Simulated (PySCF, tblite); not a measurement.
# C5H8BF3O: geometry, infrared bands and NMR shifts

What infrared bands and NMR shifts should C5H8BF3O (`O[C@@]1(CB(F)F)CC[C@@H]1F`) show?

Programs: tblite 0.8.0 and PySCF 2.14.0, with density-fitted response routines of our own. Each step states its level of theory. These are calculated values for one molecule in the gas phase, unless marked as measured. Atoms count from 0, in the outputs and in this text.

## Step 1: The starting structure

18 atoms, charge 0, multiplicity 1; geometry from: force field or distance geometry start.

Bonds of the start (Å): O0–C1 1.41, C1–C2 1.50, C2–B3 1.58, B3–F4 1.45, B3–F5 1.43, C1–C6 1.51, C6–C7 1.54, C7–C8 1.51, C8–F9 1.38, C8–C1 1.51, O0–H10 1.01, C2–H11 1.13, C2–H12 1.09, C6–H13 1.09, C6–H14 1.12, C7–H15 1.11, C7–H16 1.10, C8–H17 1.10.

## Step 2: Geometry optimisation with GFN2-xTB

The job: settings as JSON, then the geometry in Å.

```
{"job": {"kind": "relax", "xc": "GFN2-xTB", "basis": "xTB"}, "charge": 0, "multiplicity": 1}
O      0.331800    -0.878800     1.347900
C      0.050800    -0.297000     0.098900
C      1.246100    -0.248500    -0.809800
B      2.428700     0.611600    -0.206200
F      3.381900     0.004100     0.706600
F      2.431400     2.035000    -0.382000
C     -1.250400    -0.795900    -0.478200
C     -1.914400     0.189900     0.495000
C     -0.654500     1.012200     0.343500
F     -0.775100     1.814000    -0.769700
H      0.187900    -1.868800     1.224800
H      1.632200    -1.304700    -0.842500
H      1.024500     0.058000    -1.829400
H     -1.499300    -1.846200    -0.310300
H     -1.460600    -0.401700    -1.503700
H     -2.840700     0.667700     0.119200
H     -1.957600    -0.252100     1.497400
H     -0.371500     1.507700     1.287000
```

Launch:

```console
$ OMP_NUM_THREADS=1 python probes_run.py task.json out
```

This one command runs all jobs of the session in turn.

Standard output:

```text
step      E/eV     max force
  0    -934.00920    3.722
  1    -934.62803    2.423
  2    -934.85008    2.359
  3    -934.93432    0.799
  4    -935.00608    0.737
  5    -935.04133    0.736
  6    -935.06437    0.430
  7    -935.07328    0.185
  8    -935.07984    0.242
  9    -935.08447    0.167
 10    -935.08923    0.150
 11    -935.09453    0.168
 12    -935.10108    0.291
 13    -935.10986    0.337
 14    -935.12310    0.302
 15    -935.14260    0.434
 16    -935.16523    0.462
 17    -935.18311    0.336
 18    -935.19323    0.218
 19    -935.20092    0.210
 20    -935.21053    0.352
 21    -935.22195    0.403
 22    -935.22392    0.686
 23    -935.23548    0.172
 24    -935.23897    0.165
 25    -935.24702    0.192
 26    -935.25130    0.209
 27    -935.25888    0.138
 28    -935.26345    0.156
 29    -935.26820    0.193
 30    -935.27228    0.254
 31    -935.27550    0.236
 32    -935.27956    0.136
 33    -935.28273    0.130
 34    -935.28529    0.146
 35    -935.28868    0.125
 36    -935.29193    0.145
 37    -935.29511    0.144
 38    -935.29806    0.162
 39    -935.30073    0.138
 40    -935.30309    0.134
 41    -935.30479    0.167
 42    -935.30712    0.111
 43    -935.30911    0.094
 44    -935.31095    0.088
 45    -935.31265    0.131
 46    -935.31465    0.146
 47    -935.31654    0.114
 48    -935.31822    0.122
 49    -935.31956    0.086
 50    -935.32051    0.092
 51    -935.32166    0.088
 52    -935.32266    0.071
 53    -935.32464    0.096
 54    -935.32551    0.105
 55    -935.32733    0.088
 56    -935.32836    0.069
 57    -935.32929    0.078
 58    -935.33008    0.096
 59    -935.33070    0.064
 60    -935.33112    0.039
 61    -935.33140    0.039
 62    -935.33180    0.042
 63    -935.33214    0.038
 64    -935.33239    0.037
 65    -935.33256    0.033
 66    -935.33275    0.037
 67    -935.33295    0.039
 68    -935.33316    0.036
 69    -935.33341    0.036
 70    -935.33375    0.053
 71    -935.33413    0.051
 72    -935.33445    0.036
 73    -935.33464    0.028
 74    -935.33479    0.029
 75    -935.33497    0.036
 76    -935.33517    0.032
 77    -935.33534    0.027
 78    -935.33548    0.023
 79    -935.33560    0.026
 80    -935.33572    0.029
 81    -935.33581    0.025
 82    -935.33589    0.022
 83    -935.33596    0.021
 84    -935.33604    0.022
 85    -935.33614    0.024
 86    -935.33624    0.026
 87    -935.33633    0.024
 88    -935.33641    0.022
 89    -935.33649    0.028
 90    -935.33660    0.036
 91    -935.33673    0.034
 92    -935.33690    0.030
 93    -935.33714    0.038
 94    -935.33744    0.046
 95    -935.33777    0.052
 96    -935.33812    0.050
 97    -935.33850    0.047
 98    -935.33879    0.089
 99    -935.33933    0.058
100    -935.33982    0.036
101    -935.34022    0.042
102    -935.34052    0.068
103    -935.34102    0.059
104    -935.34159    0.076
105    -935.34172    0.088
106    -935.34214    0.066
107    -935.34231    0.044
108    -935.34257    0.040
109    -935.34293    0.045
110    -935.34332    0.043
111    -935.34367    0.042
112    -935.34376    0.077
113    -935.34397    0.040
114    -935.34407    0.025
115    -935.34421    0.018
116    -935.34439    0.030
117    -935.34451    0.023
118    -935.34458    0.051
119    -935.34467    0.017
120    -935.34474    0.014
121    -935.34480    0.016
122    -935.34484    0.024
123    -935.34488    0.024
124    -935.34492    0.020
125    -935.34498    0.045
126    -935.34507    0.035
127    -935.34516    0.128
128    -935.34544    0.051
129    -935.34564    0.172
130    -935.34611    0.082
131    -935.34723    0.229
132    -935.34757    0.420
133    -935.35101    0.255
134    -935.35442    0.161
135    -935.33182    1.441
136    -935.36005    0.165
137    -935.36331    0.155
138    -935.35433    1.229
139    -935.36919    0.193
140    -935.37284    0.232
141    -935.35201    1.477
142    -935.37842    0.201
143    -935.38183    0.247
144    -935.36167    1.418
145    -935.38768    0.208
146    -935.39084    0.224
147    -935.38194    1.087
148    -935.39800    0.190
149    -935.40124    0.191
150    -935.40313    0.853
151    -935.41153    0.150
152    -935.41564    0.169
153    -935.42190    0.745
154    -935.43031    0.255
155    -935.43381    0.254
156    -935.43743    0.389
157    -935.44214    0.189
158    -935.44545    0.167
159    -935.45247    0.143
160    -935.45419    0.129
161    -935.45654    0.158
162    -935.45752    0.161
163    -935.45826    0.097
164    -935.45846    0.049
165    -935.45864    0.029
166    -935.45884    0.024
167    -935.45900    0.026
168    -935.45911    0.034
169    -935.45918    0.030
170    -935.45924    0.022
171    -935.45929    0.013
172    -935.45931    0.011
173    -935.45932    0.010
```

Along the way: (not every step is listed)

```tsv
step	energy from step 0 (eV)	largest force (eV/Å)
0	0.0000	3.7219
1	-0.6188	2.4228
2	-0.8409	2.3588
3	-0.9251	0.7988
4	-0.9969	0.7371
5	-1.0321	0.7361
6	-1.0552	0.4304
7	-1.0641	0.1852
8	-1.0706	0.2423
24	-1.2298	0.1648
40	-1.2939	0.1343
56	-1.3192	0.0685
72	-1.3252	0.0364
88	-1.3272	0.0222
104	-1.3324	0.0760
120	-1.3355	0.0140
136	-1.3509	0.1653
152	-1.4064	0.1687
168	-1.4499	0.0341
169	-1.4500	0.0305
170	-1.4500	0.0219
171	-1.4501	0.0128
172	-1.4501	0.0110
173	-1.4501	0.0099
```

Close pairs (by a distance rule), those that changed most:

```tsv
bond	before (Å)	after (Å)	change (Å)
B3–F4	1.453	1.323	-0.130
B3–F5	1.434	1.313	-0.121
C1–C8	1.507	1.551	+0.044
O0–H10	1.008	0.965	-0.043
C1–C2	1.502	1.539	+0.037
C1–C6	1.508	1.543	+0.035
C6–H14	1.119	1.086	-0.033
C2–H11	1.125	1.093	-0.032
```

The final coordinates are the input of the step that follows.

## Step 3: Infrared spectrum with GFN2-xTB

The job: settings as JSON, then the geometry in Å.

```
{"job": {"kind": "ir", "xc": "GFN2-xTB", "basis": "xTB"}, "charge": 0, "multiplicity": 1}
O      0.572492    -1.464190     1.129320
C      0.027232    -0.557475     0.216774
C      1.003911    -0.206202    -0.919660
B      2.198030     0.708195    -0.424523
F      2.762422     0.549453     0.760931
F      2.750183     1.643720    -1.161582
C     -1.379767    -0.971555    -0.264043
C     -1.892505     0.444397     0.045614
C     -0.609719     0.714083     0.836127
F      0.040246     1.892700     0.547368
H      1.400547    -1.112086     1.476943
H      1.384815    -1.150331    -1.318421
H      0.463154     0.287833    -1.726615
H     -1.797398    -1.728460     0.393875
H     -1.449273    -1.304153    -1.295380
H     -1.948688     1.077836    -0.836300
H     -2.820068     0.519325     0.605707
H     -0.714372     0.663226     1.922208
```

Standard output:

```text
mode    cm-1     km/mol
  1      35.1      0.19
  2      59.4      0.36
  3      85.3      0.81
  4     130.1      2.79
  5     221.4     11.46
  6     273.7     14.14
  7     288.5      2.24
  8     314.7      9.92
  9     375.8      7.65
 10     390.9    121.15
 11     414.6     62.27
 12     462.3     11.25
 13     476.9     38.03
 14     554.4      6.73
 15     648.8     16.38
 16     764.5     22.86
 17     792.3      0.87
 18     831.0      8.82
 19     835.3     58.25
 20     916.5     11.04
 21     986.7     11.83
 22    1003.7     18.75
 23    1023.2      7.60
 24    1064.1     53.48
 25    1090.2     83.04
 26    1105.2      4.23
 27    1153.2      0.11
 28    1173.7      9.96
 29    1187.5     42.88
 30    1203.4     47.71
 31    1220.6    108.64
 32    1236.0     18.67
 33    1250.0    233.46
 34    1261.3    178.32
 35    1299.1    105.24
 36    1307.5    113.59
 37    1320.5    267.10
 38    1436.0     11.36
 39    1455.2      0.84
 40    1469.6      6.08
 41    2965.0      8.97
 42    2966.3     23.12
 43    3011.2      8.92
 44    3025.5      5.69
 45    3033.9     26.97
 46    3035.7     27.45
 47    3045.2     24.77
 48    3530.5     26.51
```

Which atoms move in the most intense modes:

```tsv
cm⁻¹	km/mol	atoms
391	121.2	H10 52 %, O0 17 %
1090	83.0	C8 42 %, H17 18 %, F9 17 %
1221	108.6	H14 19 %, H12 16 %, B3 15 %, C1 15 %
1250	233.5	B3 48 %, F4 14 %
1261	178.3	C1 20 %, H13 15 %, H17 14 %
1299	105.2	H17 40 %, C8 19 %
1308	113.6	B3 37 %, H10 17 %, C1 12 %, F5 11 %
1320	267.1	C1 25 %, H12 18 %, B3 15 %, C2 15 %
```

## Step 4: NMR shieldings: PBE0/pcSseg-1

Settings changed since step 3:

```diff
@@ -1,2 +1,2 @@
-{"job": {"kind": "ir", "xc": "GFN2-xTB", "basis": "xTB"}, "charge": 0, "multiplicity": 1}
+{"job": {"kind": "nmr", "xc": "PBE0", "basis": "pcSseg-1"}, "charge": 0, "multiplicity": 1}
 O      0.572492    -1.464190     1.129320
```

Method: GIAO PBE0/pcSseg-1 NMR shielding, non-relativistic, gas phase.

Standard output:

```text
coarse grid: 15824 points
cycle   1  E = -594.1426303367  dE =  1.412e+00  |g| = 9.400e-01  |ddm| = 3.807e+00
cycle   2  E = -594.0249429493  dE =  1.177e-01  |g| = 1.301e+00  |ddm| = 1.494e+00
cycle   3  E = -594.2902552652  dE = -2.653e-01  |g| = 1.009e-01  |ddm| = 9.357e-01
cycle   4  E = -594.2921544500  dE = -1.899e-03  |g| = 4.177e-02  |ddm| = 1.089e-01
cycle   5  E = -594.2925392034  dE = -3.848e-04  |g| = 7.229e-03  |ddm| = 3.839e-02
cycle   6  E = -594.2925462781  dE = -7.075e-06  |g| = 3.569e-03  |ddm| = 6.677e-03
cycle   7  E = -594.2925483874  dE = -2.109e-06  |g| = 3.626e-04  |ddm| = 2.362e-03
final grid: 156248 points
cycle   8  E = -594.3788787363  dE = -8.517e-05  |g| = 1.082e-02  |ddm| = 3.695e-02
cycle   9  E = -594.3788560069  dE =  2.273e-05  |g| = 1.547e-02  |ddm| = 2.012e-02
cycle  10  E = -594.3789029961  dE = -4.699e-05  |g| = 1.255e-03  |ddm| = 1.187e-02
cycle  11  E = -594.3789032556  dE = -2.596e-07  |g| = 2.920e-04  |ddm| = 1.060e-03
cycle  12  E = -594.3789032701  dE = -1.443e-08  |g| = 6.804e-05  |ddm| = 2.375e-04
cycle  13  E = -594.3789032709  dE = -8.417e-10  |g| = 2.505e-05  |ddm| = 8.083e-05
converged SCF energy = -594.3789032709

GIAO shielding tensors (ppm)
atom      isotropic    diamagn.    paramagn.     s11        s22        s33       span
  0 O      247.781     390.823    -143.042    227.397    239.968    275.978     48.581
  1 C      105.645     247.681    -142.036     93.659     94.647    128.630     34.971
  2 C      162.856     254.047     -91.191    146.974    160.385    181.210     34.236
  3 B       72.248     192.540    -120.292     44.951     80.865     90.928     45.978
  4 F      249.748     471.273    -221.525     76.350    300.652    372.241    295.892
  5 F      238.256     464.980    -226.724     66.946    295.319    352.502    285.556
  6 C      157.350     250.484     -93.134    134.878    156.133    181.040     46.162
  7 C      164.320     252.731     -88.410    149.612    158.904    184.445     34.833
  8 C       88.161     246.773    -158.612     60.508     72.405    131.570     71.062
  9 F      365.281     475.739    -110.458    323.706    378.191    393.947     70.241
 10 H       29.513      34.016      -4.503     19.894     28.203     40.442     20.547
 11 H       30.358      30.438      -0.080     27.231     28.319     35.523      8.292
 12 H       30.409      32.587      -2.178     26.215     29.607     35.405      9.190
 13 H       29.773      30.735      -0.961     26.746     27.415     35.159      8.413
 14 H       29.881      30.970      -1.089     26.568     27.622     35.452      8.884
 15 H       29.968      30.775      -0.806     26.684     28.190     35.031      8.347
 16 H       29.392      29.197       0.196     25.670     26.105     36.402     10.732
 17 H       26.763      31.218      -4.455     23.925     27.254     29.110      5.184
```

Run time: 43 s. Hardware: 1 thread of Arm Neoverse V1, shared host; peak memory 0.92 GiB.

The references, computed at this level on geometries of the same kind, shield at (ppm): ¹H TMS 31.72, ¹³C TMS 186.9, ¹⁹F CFCl3 170.9, ¹⁷O H2O 336.1, ¹¹B BF3·OEt2 100.1. Their shielding less the atom's gives the shift. The references are single molecules in the gas phase, so shifts against H2O, NH3, PH3, H3PO4 or CFCl3 are not on the usual liquid scales and can be off by tens of ppm. Atoms listed in one row are averaged.

```tsv
atoms	environment	σ (ppm)	δ (ppm)	δ scaled to CDCl3
C8	sp3 CH bonded to F	88.2	98.8	94.5
C1	fully substituted sp3 carbon bonded to O	105.6	81.3	77.4
C6	sp3 CH2 in a ring	157.4	29.6	27.0
C2	sp3 CH2 bonded to B	162.9	24.1	21.6
C7	sp3 CH2 in a ring	164.3	22.6	20.1
H17	hydrogen on an sp3 CH bonded to F	26.76	4.95	4.78
H16	hydrogen on an sp3 CH2 in a ring	29.39	2.32	2.30
H10	hydrogen on an alcohol oxygen	29.51	2.20	–
H13	hydrogen on an sp3 CH2 in a ring	29.77	1.94	1.94
H14	hydrogen on an sp3 CH2 in a ring	29.88	1.84	1.84
H15	hydrogen on an sp3 CH2 in a ring	29.97	1.75	1.75
H11	hydrogen on an sp3 CH2 bonded to B	30.36	1.36	1.39
H12	hydrogen on an sp3 CH2 bonded to B	30.41	1.31	1.34
O0	alcohol oxygen	247.8	88.3	–
B3	boron bonded to C, 2 F	72.2	27.8	–
F4, F5	fluorine bonded to B	244.0	-73.1	–
F9	fluorine on an sp3 carbon	365.3	-194.3	–
```

The scaled column applies a straight-line fit of computed shieldings to shifts measured in CDCl3, and one for carbons that bear F (root-mean-square error 0.16 ppm for H, 1.9 ppm for C).

The run also stored atomic charges by several schemes (e):

```tsv
atoms	Mulliken	IAO	Hirshfeld	ESP fit
O0	-0.42	-0.54	-0.22	-0.70
C1	-0.16	0.23	0.08	0.57
C2	-0.38	-0.48	-0.16	-0.77
B3	0.78	0.73	0.30	0.81
F4, F5	-0.29	-0.31	-0.13	-0.31
C6	-0.11	-0.28	-0.08	-0.25
C7	-0.21	-0.29	-0.08	-0.18
C8	0.26	0.14	0.05	0.13
F9	-0.33	-0.31	-0.10	-0.25
```

Mayer bond orders: O0–C1 0.95, C1–C2 0.95, C2–B3 0.97, B3–F4 1.06, B3–F5 1.14, C1–C6 0.99, C6–C7 1.05, C7–C8 1.04, C8–F9 0.85, C8–C1 0.96.

Ring of atoms C1, C6, C7, C8: NICS(0) -4.3, NICS(1) -2.4, NICS(1)zz 0.6 ppm (means of both faces).

## Step 5: Results

```
                                                                 quantity                                               value
                                strongest single infrared mode (GFN2-xTB)                               1320 cm⁻¹, 267 km/mol
                                             zero-point energy (GFN2-xTB)                                       82.5 kcal/mol
                                   ¹³C shifts against TMS (PBE0/pcSseg-1)                    98.8, 81.3, 29.6, 24.1, 22.6 ppm
                                    ¹H shifts against TMS (PBE0/pcSseg-1)  4.95, 2.32, 2.20, 1.94, 1.84, 1.75, 1.36, 1.31 ppm
                                   ¹⁷O shifts against H2O (PBE0/pcSseg-1)                                            88.3 ppm
                              ¹¹B shifts against BF3·OEt2 (PBE0/pcSseg-1)                                            27.8 ppm
¹⁹F shifts against CFCl3 (PBE0/pcSseg-1, means over atoms taken as alike)                                   -73.1, -194.3 ppm
```

**Reading.** Relaxing lowered the energy by 1.450 eV in 173 steps; the close pair that moved most is B3–F4, from 1.453 to 1.323 Å. All 48 modes are real, so the xTB geometry is a minimum. The strongest single mode, at 1320 cm⁻¹, has its largest shares on C1, H12, B3 and C2 (the list is cut at 4 atoms). GFN2-xTB is a fitted tight-binding method: band positions and strengths are rough. Its intensities can rank the bands wrongly. H17 (hydrogen on an sp3 CH bonded to F) lies farthest downfield among hydrogen, at 4.95 ppm; its carbon carries F, hence the downfield position. At PBE0/pcSseg-1: The largest span, 291 ppm, is at F4, F5, where the paramagnetic term is -224 ppm.
